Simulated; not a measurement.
# Ti: the cost of one run

Program: an electronic-structure code. Level of theory: DFT PBEsol, scalar-relativistic, plane waves, PAW. These are calculated values, not measurements.

## (1) The starting structure

It takes space group R-3m (No. 166, trigonal). The conventional cell has a = 3.082 Å, b = 3.082 Å, c = 5.970 Å, α = 90.00°, β = 90.00°, γ = 120.00°. Ti (site symmetry -3m) has 6 Ti at 2.67 Å as nearest neighbours.

Coordinates:

```
Ti
1.0
     1.54118    0.88980    1.99017
    -1.54118    0.88980    1.99017
     0.00000   -1.77960    1.99017
Ti
1
Direct
  0.00000 0.00000 0.00000
```

This is candidate A: alpha-mercury type (R-3m, No. 166).

(A quick probe on a coarse mesh, which set the mesh and smearing, is not shown.)

## (3) Relaxing cell and atoms (candidate A)

input.yaml

```yaml
crystal:
  lattice:
    - [1.5411757711, 0.8897982463, 1.9901651829]
    - [-1.5411757711, 0.8897982463, 1.9901651829]
    - [0.0, -1.7795964925, 1.9901651829]
  atoms:
    - { symbol: Ti, position: [0.0, 0.0, 0.0] }
basis:
  ecutwfc: 420
kpoints:
  mp_grid: { grid: [24, 24, 24] }
hamiltonian:
  xc: pbesol
scf:
  occupations: { method: gaussian, width: 0.1 }
output:
  forces: true
  stress: true
  eigenvalues: true
relax:
  adjacent_minimum: "off"
  f_tol: 0.01
  max_steps: 80
  cell: { stress_tol: 0.05 }
```

**Question.** How long does this run take on 1 thread of an x86-64 CPU, shared host, and how much memory does it need?

About 82 s, with a peak of 0.62 GiB.
